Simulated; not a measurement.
# Sc2AlN3: one candidate of a structure search, part 4 of 4

Where does this trial cell of Sc2AlN3 go when cell and atoms are let free, and does the end survive a random kick?

DFT PBE, scalar-relativistic, plane waves, PAW. Earlier steps stand in the parts before.

## (6) Random kick, then relaxation

Atoms are moved at random (σ = 0.1 Å a coordinate) and the cell is strained at random (σ = 1.5 % a component).

Contents of input.yaml:

```yaml
crystal:
  lattice:
    - [-2.23362e-05, -3.0610933501, 0.0538779385]
    - [5.9969027858, 4.46723e-05, 0.0706063573]
    - [-1.4254024528, 1.4178872238, 6.4495167724]
  atoms:
    - { symbol: Sc, position: [0.8930450182, 0.4201159562, 0.6962610776] }
    - { symbol: Sc, position: [0.828867858, 0.9038555151, 0.6673412627] }
    - { symbol: Sc, position: [0.1027417801, 0.0681711985, 0.3410435218] }
    - { symbol: Sc, position: [0.1600110467, 0.6008909346, 0.3136224376] }
    - { symbol: Al, position: [0.5219616581, 0.2609052101, 1.0005601415] }
    - { symbol: Al, position: [0.4075930547, 0.7289094034, 0.9846842663] }
    - { symbol: "N", position: [0.6363853137, 0.3563730435, 0.311214532] }
    - { symbol: "N", position: [0.7295947618, 0.8427978757, 0.3362572219] }
    - { symbol: "N", position: [0.0188860807, 0.5002807427, 1.0034969882] }
    - { symbol: "N", position: [0.0265363267, -0.0047541693, -0.008010405] }
    - { symbol: "N", position: [0.3771928682, 0.1728966896, 0.6641932526] }
    - { symbol: "N", position: [0.2971842329, 0.6495575998, 0.6893357028] }
basis:
  ecutwfc: 420
kpoints:
  mp_grid: { grid: [4, 2, 4] }
hamiltonian:
  xc: pbe
scf:
  occupations: { method: gaussian, width: 0.1 }
  lower_state_search: "off"
output:
  forces: true
  stress: true
  eigenvalues: true
relax:
  adjacent_minimum: "off"
  f_tol: 0.025
  max_steps: 60
  cell: { stress_tol: 0.25 }
```

Command:

```sh
> dft run input.yaml --threads 1 --pin off --max-ram 2560MiB --backend cpu --events-out ev --progress --plain --runs-dir out
```

What it wrote:

```text
Warning: RAYON_NUM_THREADS=1 ignored (pool sized by the plan → 1); use --threads N
Engine: dft, x86_64-unknown-linux-gnu
Pseudopotentials: kind: paw
Pseudopotential: Sc, paw, valence charge 11, recommended cutoff 420 eV (normal), Sc.paw
Pseudopotential: Al, paw, valence charge 3, recommended cutoff 420 eV (normal), Al.paw
Pseudopotential: N, paw, valence charge 5, recommended cutoff 420 eV (normal), N.paw
Functional definition: PBE
  parameter kappa = 0.804
  parameter beta = 0.06672455060314922
  exchange = pbe_x(kappa = kappa, mu = beta*pi^2/3)
  correlation = pbe_c(beta = beta)
Crystal: 12 atoms, lattice volume = 119.160 Å³
Basis set: ecut = 420 eV, 2335 PW (Γ), exchange–correlation on 48×90×96 points (8 copies of the dense FFT grid, shifted against one another)
Bands: 52, of which v1, the nominal top of the filled ones, is band 40 counted from 1 (39 counted from 0)
Symmetry: 1 space group operations
Space group: P1 (ITA 1), of the structure as read, at distance tolerance 4.9e-5 Å
k-points: 20 of 32 (time reversal used)
Non-local potential: Sc, projectors of the file, l = 0: 3, l = 1: 2, l = 2: 3, l = 3: 1
Non-local potential: Al, projectors of the file, l = 0: 2, l = 1: 2, l = 2: 1
Non-local potential: N, projectors of the file, l = 0: 2, l = 1: 2, l = 2: 1
PAW form: soft (Blöchl's): semilocal exchange-correlation on the pseudo side does not see the compensation charge
PAW one-centre angular grid: Sc, 590 points (default); XC on 64 Gauss nodes
PAW one-centre angular grid: Al, 110 points (default); XC on 64 Gauss nodes
PAW one-centre angular grid: N, 110 points (default); XC on 64 Gauss nodes
Initial density: superposition of atomic densities (neutral atoms: chi_scale 0, normalization atom), corrected by the library's trained network
Initial wavefunctions: pseudopotential atomic-orbital guess
Functional: x = pbe(κ = 0.804, μ = 0.2195149727645171), c = pbe(β = 0.06672455060314922)
SCF iter   1: F=—  HF=-11936.601765 eV  |F-HF|=—  |Δ(HF+E_count)|=         —  Δρ=4.18e-3  dr2=2.65e-2  ethr=1.77e-3  ⟨swp⟩=5.3  Hψ=4246  notcnv=0  defer=11
preconditioner: auto → Resta (q_TF=auto, 2.553 Å⁻¹)  ε∞=3.9  [insulator: Δε(μ)=0.657 eV  Ē_g=16.809 eV  σ=0.100 eV  W_gap=1.00  n_scr=34 (ndim 8)  ℏωp=28.9 eV  f_vac=0.000  D(μ)=0.00/eV (n_scr^D=0)  ε∞_Penn≈3.9]
SCF iter   2: F=—  HF=-11936.596627 eV  |F-HF|=—  |Δ(HF+E_count)|=   5.14e-3  Δρ=2.09e-3  dr2=3.16e-3  ethr=3.31e-5  ⟨swp⟩=2.0  Hψ=1520  notcnv=0  defer=16
SCF iter   3: F=—  HF=-11936.596472 eV  |F-HF|=—  |Δ(HF+E_count)|=   1.55e-4  Δρ=9.65e-4  dr2=9.42e-4  ethr=3.95e-6  ⟨swp⟩=2.0  Hψ=1331  notcnv=0  defer=16
SCF iter   4: F=—  HF=-11936.596459 eV  |F-HF|=—  |Δ(HF+E_count)|=   1.34e-5  Δρ=2.63e-4  dr2=9.30e-5  ethr=1.18e-6  ⟨swp⟩=2.0  Hψ=1296  notcnv=0  defer=16
SCF iter   5: F=—  HF=-11936.596574 eV  |F-HF|=—  |Δ(HF+E_count)|=   1.15e-4  Δρ=9.85e-5  dr2=9.74e-6  ethr=1.16e-7  ⟨swp⟩=2.0  Hψ=1314  notcnv=0  defer=16
SCF iter   6: F=—  HF=-11936.596574 eV  |F-HF|=—  |Δ(HF+E_count)|=   2.59e-7  Δρ=4.26e-5  dr2=2.36e-6  ethr=1.22e-8  ⟨swp⟩=2.0  Hψ=1330  notcnv=0  defer=16
SCF iter   7: F=-11936.596574 eV  HF=-11936.596574 eV  |F-HF|=2.63e-9  |Δ(HF+E_count)|=   2.24e-7  Δρ=9.81e-6  dr2=7.96e-8  ethr=1.25e-10  ⟨swp⟩=9.6  Hψ=4955  notcnv=0
SCF 1 converged in 7 iterations: F = -11936.596574 eV  dr2 = 7.96e-8
relax step   1: F+E_penalty+E_count = -11936.59657360 eV  Δ(F+E_penalty+E_count) = +0.000e0 eV  max|allowed force component| = 8.130e0 eV/Å  Δτ_max = 0.0000 Å  P = +29.037 GPa  Ω = 119.160 Å³  (7 SCF iters, dr2 threshold 1.00e-7 eV, accepted)
Crystal: 12 atoms, lattice volume = 125.370 Å³
Basis set: ecut = 420 eV, 2461 PW (Γ), exchange–correlation on 48×90×96 points (8 copies of the dense FFT grid, shifted against one another)
Initial density: handed on by an earlier stage of this run
Initial wavefunctions: those handed on with the density
iter 1 solved again at ethr=2.26e-3 eV; its pass at ethr=3.10e-3 eV (dr2=1.81e0 eV) is discarded
SCF iter   1: F=—  HF=-11940.052304 eV  |F-HF|=—  |Δ(HF+E_count)|=         —  Δρ=3.35e-2  dr2=1.81e0  ethr=2.26e-3  ⟨swp⟩=1.3  Hψ=6171  notcnv=0
preconditioner: auto → Resta (q_TF=auto, 2.531 Å⁻¹)  ε∞=3.9  [insulator: Δε(μ)=0.728 eV  Ē_g=16.610 eV  σ=0.100 eV  W_gap=1.00  n_scr=38 (ndim 8)  ℏωp=28.1 eV  f_vac=0.000  D(μ)=0.00/eV (n_scr^D=0)  ε∞_Penn≈3.9]
SCF iter   2: F=—  HF=-11939.727167 eV  |F-HF|=—  |Δ(HF+E_count)|=   3.25e-1  Δρ=1.34e-2  dr2=1.84e-1  ethr=2.26e-3  ⟨swp⟩=3.0  Hψ=1839  notcnv=0  defer=1
SCF iter   3: F=—  HF=-11939.692621 eV  |F-HF|=—  |Δ(HF+E_count)|=   3.45e-2  Δρ=6.08e-3  dr2=3.46e-2  ethr=2.30e-4  ⟨swp⟩=2.0  Hψ=1674  notcnv=0  defer=90
SCF iter   4: F=—  HF=-11939.688382 eV  |F-HF|=—  |Δ(HF+E_count)|=   4.24e-3  Δρ=2.23e-3  dr2=5.24e-3  ethr=4.32e-5  ⟨swp⟩=2.1  Hψ=1233  notcnv=0  defer=90
SCF iter   5: F=—  HF=-11939.687799 eV  |F-HF|=—  |Δ(HF+E_count)|=   5.83e-4  Δρ=5.65e-4  dr2=3.63e-4  ethr=6.55e-6  ⟨swp⟩=2.0  Hψ=1398  notcnv=0  defer=90
SCF iter   6: F=—  HF=-11939.687835 eV  |F-HF|=—  |Δ(HF+E_count)|=   3.55e-5  Δρ=1.59e-4  dr2=2.19e-5  ethr=4.54e-7  ⟨swp⟩=2.0  Hψ=1373  notcnv=0  defer=104
SCF iter   7: F=—  HF=-11939.687840 eV  |F-HF|=—  |Δ(HF+E_count)|=   5.42e-6  Δρ=5.94e-5  dr2=3.98e-6  ethr=2.74e-8  ⟨swp⟩=2.0  Hψ=1391  notcnv=0  defer=109
SCF iter   8: F=-11939.687841 eV  HF=-11939.687841 eV  |F-HF|=8.73e-8  |Δ(HF+E_count)|=   2.74e-7  Δρ=1.83e-5  dr2=3.29e-7  ethr=1.50e-9  ⟨swp⟩=10.6  Hψ=4802  notcnv=0
SCF 2 converged in 8 iterations: F = -11939.687841 eV  dr2 = 3.29e-7
relax step   2: F+E_penalty+E_count = -11939.68784052 eV  Δ(F+E_penalty+E_count) = -3.091e0 eV  max|allowed force component| = 2.567e0 eV/Å  Δτ_max = 0.1701 Å  P = +8.813 GPa  Ω = 125.370 Å³  energy of the carried Pulay correction = -1.824e-2 eV  (8 SCF iters, dr2 threshold 1.20e-6 eV, accepted)
Crystal: 12 atoms, lattice volume = 126.886 Å³
Basis set: ecut = 420 eV, 2495 PW (Γ), exchange–correlation on 48×90×96 points (8 copies of the dense FFT grid, shifted against one another)
iter 1 solved again at ethr=6.32e-4 eV; its pass at ethr=3.10e-3 eV (dr2=5.05e-1 eV) is discarded
SCF iter   1: F=—  HF=-11940.804630 eV  |F-HF|=—  |Δ(HF+E_count)|=         —  Δρ=1.82e-2  dr2=5.04e-1  ethr=6.32e-4  ⟨swp⟩=1.6  Hψ=6093  notcnv=0
preconditioner: auto → Resta (q_TF=auto, 2.526 Å⁻¹)  ε∞=3.9  [insulator: Δε(μ)=0.461 eV  Ē_g=16.542 eV  σ=0.100 eV  W_gap=1.00  n_scr=38 (ndim 8)  ℏωp=28.0 eV  f_vac=0.000  D(μ)=0.00/eV (n_scr^D=0)  ε∞_Penn≈3.9]
SCF iter   2: F=—  HF=-11940.681315 eV  |F-HF|=—  |Δ(HF+E_count)|=   1.23e-1  Δρ=8.93e-3  dr2=1.06e-1  ethr=6.30e-4  ⟨swp⟩=2.7  Hψ=1582  notcnv=0
SCF iter   3: F=—  HF=-11940.653797 eV  |F-HF|=—  |Δ(HF+E_count)|=   2.75e-2  Δρ=4.45e-3  dr2=2.86e-2  ethr=1.33e-4  ⟨swp⟩=2.0  Hψ=1527  notcnv=0  defer=1
SCF iter   4: F=—  HF=-11940.647986 eV  |F-HF|=—  |Δ(HF+E_count)|=   5.81e-3  Δρ=9.96e-4  dr2=7.35e-4  ethr=3.57e-5  ⟨swp⟩=2.0  Hψ=1458  notcnv=0  defer=1
SCF iter   5: F=—  HF=-11940.648221 eV  |F-HF|=—  |Δ(HF+E_count)|=   2.36e-4  Δρ=3.06e-4  dr2=1.08e-4  ethr=9.19e-7  ⟨swp⟩=2.5  Hψ=1640  notcnv=0  defer=1
SCF iter   6: F=—  HF=-11940.648221 eV  |F-HF|=—  |Δ(HF+E_count)|=   1.63e-7  Δρ=1.02e-4  dr2=1.10e-5  ethr=1.35e-7  ⟨swp⟩=2.0  Hψ=1475  notcnv=0  defer=2
SCF iter   7: F=—  HF=-11940.648222 eV  |F-HF|=—  |Δ(HF+E_count)|=   5.48e-7  Δρ=3.71e-5  dr2=1.30e-6  ethr=1.38e-8  ⟨swp⟩=2.0  Hψ=1486  notcnv=0  defer=2
SCF iter   8: F=-11940.648222 eV  HF=-11940.648222 eV  |F-HF|=5.64e-10  |Δ(HF+E_count)|=   2.96e-7  Δρ=1.04e-5  dr2=1.00e-7  ethr=1.50e-9  ⟨swp⟩=8.4  Hψ=4203  notcnv=0
SCF 3 converged in 8 iterations: F = -11940.648222 eV  dr2 = 1.00e-7
relax step   3: F+E_penalty+E_count = -11940.64822233 eV  Δ(F+E_penalty+E_count) = -9.604e-1 eV  max|allowed force component| = 3.592e-1 eV/Å  Δτ_max = 0.2000 Å  P = +1.755 GPa  Ω = 126.886 Å³  energy of the carried Pulay correction = -2.256e-2 eV  (8 SCF iters, dr2 threshold 1.20e-6 eV, accepted)
[... from here on, the SCF cycles and remarks between the steps are left out ...]
relax step   4: F+E_penalty+E_count = -11940.67595647 eV  Δ(F+E_penalty+E_count) = -2.773e-2 eV  max|allowed force component| = 2.606e-1 eV/Å  Δτ_max = 0.1455 Å  P = +0.551 GPa  Ω = 127.333 Å³  energy of the carried Pulay correction = -2.382e-2 eV  (7 SCF iters, dr2 threshold 1.20e-6 eV, accepted)
relax step   5: F+E_penalty+E_count = -11940.66749726 eV  Δ(F+E_penalty+E_count) = +8.459e-3 eV  max|allowed force component| = 4.520e-1 eV/Å  Δτ_max = 0.0863 Å  P = -1.837 GPa  Ω = 128.835 Å³  energy of the carried Pulay correction = -2.803e-2 eV  (6 SCF iters, dr2 threshold 1.20e-6 eV, rejected (line search))
relax step   6: F+E_penalty+E_count = -11940.69632262 eV  Δ(F+E_penalty+E_count) = -2.037e-2 eV  max|allowed force component| = 1.511e-1 eV/Å  Δτ_max = 0.0411 Å  P = +0.003 GPa  Ω = 127.631 Å³  energy of the carried Pulay correction = -2.466e-2 eV  (9 SCF iters, accepted)
relax step   7: F+E_penalty+E_count = -11940.70680173 eV  Δ(F+E_penalty+E_count) = -1.048e-2 eV  max|allowed force component| = 1.320e-2 eV/Å  Δτ_max = 0.0606 Å  P = -0.078 GPa  Ω = 127.657 Å³  energy of the carried Pulay correction = -2.473e-2 eV  (6 SCF iters, dr2 threshold 1.20e-6 eV, accepted)
relax step   8: F+E_penalty+E_count = -11940.74686751 eV  Δ(F+E_penalty+E_count) = -4.007e-2 eV  max|allowed force component| = 1.320e-2 eV/Å  Δτ_max = 0.0000 Å  P = +0.351 GPa  Ω = 127.657 Å³  stress off target by 5.36e-1 GPa  SCF on the basis re-selected at this cell (its energy is not comparable with the rows above)  (6 SCF iters)
relax step   9: F+E_penalty+E_count = -11940.74636468 eV  Δ(F+E_penalty+E_count) = +5.028e-4 eV  max|allowed force component| = 2.679e-2 eV/Å  Δτ_max = 0.0065 Å  P = +0.105 GPa  Ω = 127.850 Å³  energy of the carried Pulay correction = -5.410e-4 eV  (5 SCF iters, dr2 threshold 7.18e-7 eV, accepted)
relax step  10: F+E_penalty+E_count = -11940.74650085 eV  Δ(F+E_penalty+E_count) = -1.362e-4 eV  max|allowed force component| = 1.329e-2 eV/Å  Δτ_max = 0.0076 Å  P = -0.019 GPa  Ω = 127.897 Å³  energy of the carried Pulay correction = -6.789e-4 eV  (6 SCF iters, dr2 threshold 3.01e-7 eV, accepted)
iter 1 solved again at ethr=6.17e-9 eV; its pass at ethr=3.10e-3 eV (dr2=4.94e-6 eV) is discarded
SCF iter   1: F=—  HF=-11940.746761 eV  |F-HF|=—  |Δ(HF+E_count)|=         —  Δρ=1.35e-5  dr2=4.79e-8  ethr=6.17e-9  ⟨swp⟩=4.0  Hψ=7010  notcnv=0
preconditioner: auto → Resta (q_TF=auto, 2.523 Å⁻¹)  ε∞=3.9  [insulator: Δε(μ)=0.322 eV  Ē_g=16.499 eV  σ=0.100 eV  W_gap=0.98  n_scr=38 (ndim 8)  ℏωp=27.9 eV  f_vac=0.000  D(μ)=0.07/eV (n_scr^D=0)  ε∞_Penn≈3.9]
SCF iter   2: F=—  HF=-11940.747011 eV  |F-HF|=—  |Δ(HF+E_count)|=   2.50e-4  Δρ=7.45e-6  dr2=1.74e-8  ethr=5.98e-11  ⟨swp⟩=3.0  Hψ=2113  notcnv=0
SCF iter   3: F=—  HF=-11940.747011 eV  |F-HF|=—  |Δ(HF+E_count)|=   4.21e-8  Δρ=3.57e-6  dr2=4.08e-9  ethr=2.18e-11  ⟨swp⟩=2.0  Hψ=1460  notcnv=0
SCF iter   4: F=-11940.747011 eV  HF=-11940.747011 eV  |F-HF|=3.35e-10  |Δ(HF+E_count)|=   1.20e-8  Δρ=9.90e-7  dr2=9.87e-10  ethr=3.75e-12  ⟨swp⟩=6.6  Hψ=3605  notcnv=0
SCF 11 converged in 4 iterations: F = -11940.747011 eV  dr2 = 9.87e-10
relax step  11: F+E_penalty+E_count = -11940.74701134 eV  Δ(F+E_penalty+E_count) = -5.105e-4 eV  max|allowed force component| = 1.333e-2 eV/Å  Δτ_max = 0.0000 Å  P = -0.018 GPa  Ω = 127.897 Å³  stress off target by 8.16e-2 GPa  SCF on the basis re-selected at this cell (its energy is not comparable with the rows above)  (4 SCF iters)
basis re-selected at this cell: Δ(F+E_penalty+E_count) = -5.105e-4 eV, ΔP = +0.002 GPa vs the last step (what re-selecting the basis moved, of the pressure what is left beyond the Pulay correction that the steps carried, after the strain that the cell walked since its last selection, with what the two solves' SCF thresholds leave and, on support functions, any second-order correction that the steps lacked; it is no measure of the basis error at this ecutwfc). This SCF's stress stands 8.16e-2 GPa from its target on what of the cell is left free (relax.cell.stress_tol is 2.50e-1 GPa) and its largest allowed force component is 1.33e-2 eV/Å (relax.f_tol is 2.50e-2 eV/Å): within both
SCF converged after 4 iterations
Free energy (F): -11940.747011 eV
Harris-Foulkes:  -11940.747011 eV  (|F-HF|=3.35e-10)
Internal energy: -11940.746686 eV  (E = F + TS)
E sigma→0 (E₀):  -11940.746849 eV
Entropy (-TS):   -0.000325 eV (-0.027 meV/atom)
Fermi energy:    12.090397 eV
--- Per-component energies (eV) ---
  E_band       = -337.204102
  E_kinetic    = 1898.545422
  E_local      = -4073.551813  (includes V_loc(G=0)·N_el)
  E_nonlocal   = 607.531348
  E_hartree    = 1430.684647
  E_xc         = -871.988663
  E_vxc        = -1052.872763  (∫ρ·V_xc dr)
  E_paw        = -5514.834257  (= ΣΔE_a)
  E_vpaw       = -578.226448  (= ΣTr[D̂ρ^β])
  E_aug_tail   = 0.000588  (compensation charges beyond the density's cutoff)
  E_ewald      = -5417.133958
  E_smearing   = -0.000325  (= −TS)
  E_closure    = 0.000000  (closes the sum)
  Σ components = -11940.747011   (vs F -11940.747011, Δ=0.00e0)
--- Forces (eV/Å), atoms counted from 1 ---
  atom   1  Sc     0.00064892     0.00480374     0.00847998
  atom   2  Sc    -0.01066025     0.00529471     0.00508109
  atom   3  Sc     0.00524870     0.00279584    -0.01248313
  atom   4  Sc     0.01244994     0.00339482    -0.01332975
  atom   5  Al     0.00071457     0.00001262     0.00808861
  atom   6  Al    -0.00150367    -0.00119309     0.00744288
  atom   7  N     -0.00977796    -0.00796810     0.00495956
  atom   8  N     -0.00459403    -0.00920443     0.00469365
  atom   9  N     -0.00389089     0.00030775     0.00535941
  atom  10  N      0.00319263     0.00139169     0.00458825
  atom  11  N      0.00390595    -0.00095933    -0.01165568
  atom  12  N      0.00426642     0.00132127    -0.01122468
  max |Σ_I F_I| component: 2.51e-6 eV/Å
--- Stress (GPa, compression-positive) ---
       -0.051926       0.011351       0.028026
        0.011351       0.040359      -0.028824
        0.028026      -0.028824      -0.041843
  P = ⅓ Tr σ = -0.0178 GPa (-0.178 kbar)
--- Band table (eV; the first three rows and the last of 20) ---
  k-point 0: bands = ["-36.2321", "-36.1679", "-36.1614", "-36.1599", "-15.2352", "-15.2314", "-15.1298", "-14.8637", "-14.8451", "-14.8140", "-14.7689", "-14.7687", "-14.6698", "-14.6695", "-14.6624", "-14.6579", "-3.1211", "-1.5983", "-1.3838", "-1.1042", "-0.8176", "-0.6048", "5.1085", "7.3467", "7.4221", "7.4278", "7.7114", "8.5104", "9.2124", "9.2414", "9.5482", "9.7311", "9.7514", "10.3614", "10.5954", "11.1464", "11.1492", "11.7649", "11.8930", "11.9283", "12.3914", "13.2952", "15.0296", "15.0334", "15.2719", "15.9812", "16.1090", "16.1618", "16.2831", "16.4879", "16.6534", "16.7267"]
  k-point 1: bands = ["-36.2317", "-36.1682", "-36.1617", "-36.1596", "-15.2378", "-15.2289", "-15.1117", "-14.8698", "-14.8388", "-14.8339", "-14.7696", "-14.7694", "-14.6691", "-14.6689", "-14.6619", "-14.6584", "-2.9746", "-1.8019", "-1.3915", "-1.1092", "-0.7737", "-0.6424", "5.1437", "7.0612", "7.5548", "7.6246", "8.1327", "8.5434", "9.2079", "9.2464", "9.7645", "9.7843", "9.7858", "10.1232", "10.5990", "10.8410", "11.1944", "11.1990", "11.6977", "11.7245", "12.3136", "13.4074", "15.3922", "15.3991", "15.6168", "15.9905", "16.0732", "16.1458", "16.3366", "16.4774", "16.7448", "16.8288"]
  k-point 2: bands = ["-36.2314", "-36.1686", "-36.1619", "-36.1593", "-15.2344", "-15.2327", "-15.0904", "-14.8730", "-14.8570", "-14.8353", "-14.7703", "-14.7700", "-14.6685", "-14.6682", "-14.6612", "-14.6591", "-2.7548", "-2.0761", "-1.3885", "-1.1154", "-0.8091", "-0.6085", "5.1184", "7.3554", "7.3709", "7.6681", "8.5149", "9.1188", "9.2114", "9.2428", "9.5125", "9.5662", "9.8003", "9.8222", "10.3890", "10.5964", "11.3474", "11.3513", "11.4068", "11.4282", "12.2501", "13.5106", "15.5556", "15.9138", "15.9208", "16.0120", "16.1116", "16.1834", "16.2338", "16.4653", "16.7471", "16.7518"]
  k-point 19: bands = ["-36.1430", "-36.1421", "-36.1418", "-36.1417", "-15.1583", "-15.1580", "-15.1533", "-15.1530", "-14.8889", "-14.8886", "-14.8669", "-14.8667", "-14.8281", "-14.8277", "-14.8204", "-14.8201", "-1.1917", "-1.1911", "-1.0174", "-1.0164", "-0.8568", "-0.8565", "5.6830", "5.6835", "7.6752", "7.6761", "8.0217", "8.0220", "8.6908", "8.6911", "9.0490", "9.0497", "9.4535", "9.4545", "9.8473", "9.8484", "9.8979", "9.8983", "10.4307", "10.4314", "14.0699", "14.0718", "14.6084", "14.6095", "16.1561", "16.1576", "16.7045", "16.7054", "17.1683", "17.1690", "17.2353", "17.2361"]
--- Relaxed structure (9 steps of the walk, 8 accepted, 2 SCFs on fresh bases) ---
  F+E_penalty+E_count = -11940.74701134 eV   max|allowed force component| = 1.333e-2 eV/Å   (the final SCF, on the basis selected at the relaxed cell)
  cell:  # Å, volume = 127.8974 Å³
    - [-0.00038679659314870047, -3.1342284850037534, -0.0009456423922325694]
    - [6.26632329845289, 0.0008453264105649709, 0.003734845529348066]
    - [-1.5619023306789417, 1.5681967218498405, 6.511599342775316]
  atoms:
    - { symbol: Sc, position: [0.8368416132943066, 0.41712831942739587, 0.6750100445776581] }
    - { symbol: Sc, position: [0.8368920590917825, 0.9171945037722784, 0.675028208055578] }
    - { symbol: Sc, position: [0.16005072687202393, 0.082620224330879, 0.3249623824838204] }
    - { symbol: Sc, position: [0.16010070821170924, 0.5826130302178607, 0.32502074150921845] }
    - { symbol: Al, position: [0.48636388799889246, 0.25003449503337205, 0.9998904327447864] }
    - { symbol: Al, position: [0.4863594183669228, 0.7500030989024352, 0.9998846219084321] }
    - { symbol: N, position: [0.6616922257568132, 0.3276228093710299, 0.3183493818380997] }
    - { symbol: N, position: [0.6616910350055176, 0.8276017630333796, 0.3184030232853517] }
    - { symbol: N, position: [0.013321845532024701, 0.5000707969902208, 0.9999676072790507] }
    - { symbol: N, position: [0.013520714694771618, -5.7544642937616676e-5, -1.966319716420465e-5] }
    - { symbol: N, position: [0.34156197840072333, 0.1725957606099889, 0.6817775483285338] }
    - { symbol: N, position: [0.34160378657451246, 0.6725727428540967, 0.6817256711866351] }
```

Wall time 60 s (1 thread of AMD EPYC 9R45 (Zen 5), shared host); peak memory 0.45 GiB.

Relaxation path:

| step | E - E(step 1) (eV/cell) | largest force component (eV/Å) | pressure (GPa) | volume (Å³) |
| --- | --- | --- | --- | --- |
| 1 | 0.0000 | 8.1301 | 29.04 | 119.16 |
| 2 | -3.0913 | 2.5672 | 8.81 | 125.37 |
| 3 | -4.0516 | 0.3592 | 1.76 | 126.89 |
| 4 | -4.0794 | 0.2606 | 0.55 | 127.33 |
| 5 | -4.0709 | 0.4520 | -1.84 | 128.83 |
| 6 | -4.0997 | 0.1511 | 0.00 | 127.63 |
| 7 | -4.1102 | 0.0132 | -0.08 | 127.66 |
| 8 | -4.1503 | 0.0132 | 0.35 | 127.66 |
| 9 | -4.1498 | 0.0268 | 0.10 | 127.85 |
| 10 | -4.1499 | 0.0133 | -0.02 | 127.90 |
| 11 | -4.1504 | 0.0133 | -0.02 | 127.90 |

Step 1 is the start. Steps 8, 11 each repeat the geometry before them on a plane-wave basis chosen anew, so the energy can jump there without any move. Step 5 was tried and not accepted.

|  | before | after | change |
| --- | --- | --- | --- |
| a (Å) | 3.062 | 3.134 | +2.4 % |
| b (Å) | 5.997 | 6.266 | +4.5 % |
| c (Å) | 6.756 | 6.877 | +1.8 % |
| α (°) | 101.52 | 103.09 | +1.5 % |
| β (°) | 101.13 | 103.20 | +2.0 % |
| γ (°) | 89.99 | 90.01 | 0.0 % |
| volume (Å³/atom) | 9.93 | 10.66 | +7.3 % |
| shortest distance (Å) | 1.761 | 2.072 | +17.7 % |
| space group (0.01 Å) | P1 | C2 | changed |

Against the unmoved cell on the same mesh the energy changed by -0.2 meV/atom and the volume by +0.2 %. At a tolerance of 0.1 Å, which suits this loose relaxation, its space group is Imm2.

## (7) Results

The summary covers parts 1 to 4. Changes of volume or cell count from the first structure of part 1.

```
                                                              quantity                                                                       value
                                symmetry at the end (tolerance 0.02 Å)                                                space group I4/mmm (No. 139)
                                                     conventional cell  a = 3.125 Å, b = 3.125 Å, c = 13.067 Å, α = 90.00°, β = 90.00°, γ = 90.00°
                                                                volume                                                               10.63 Å³/atom
energy over the elements (uncorrected; H, N, O, F and Cl as molecules)                                                               -1.55 eV/atom
                                                       gap on the mesh                                                                     0.31 eV
```

What this shows: The space group I4/mmm (No. 139) is kept, and the volume per atom shrinks by 23.5 % from the first guess. A negative formation energy is needed for stability but isn't enough; other structures and compounds were not set against it here. The kick test gives no clear verdict at this accuracy.
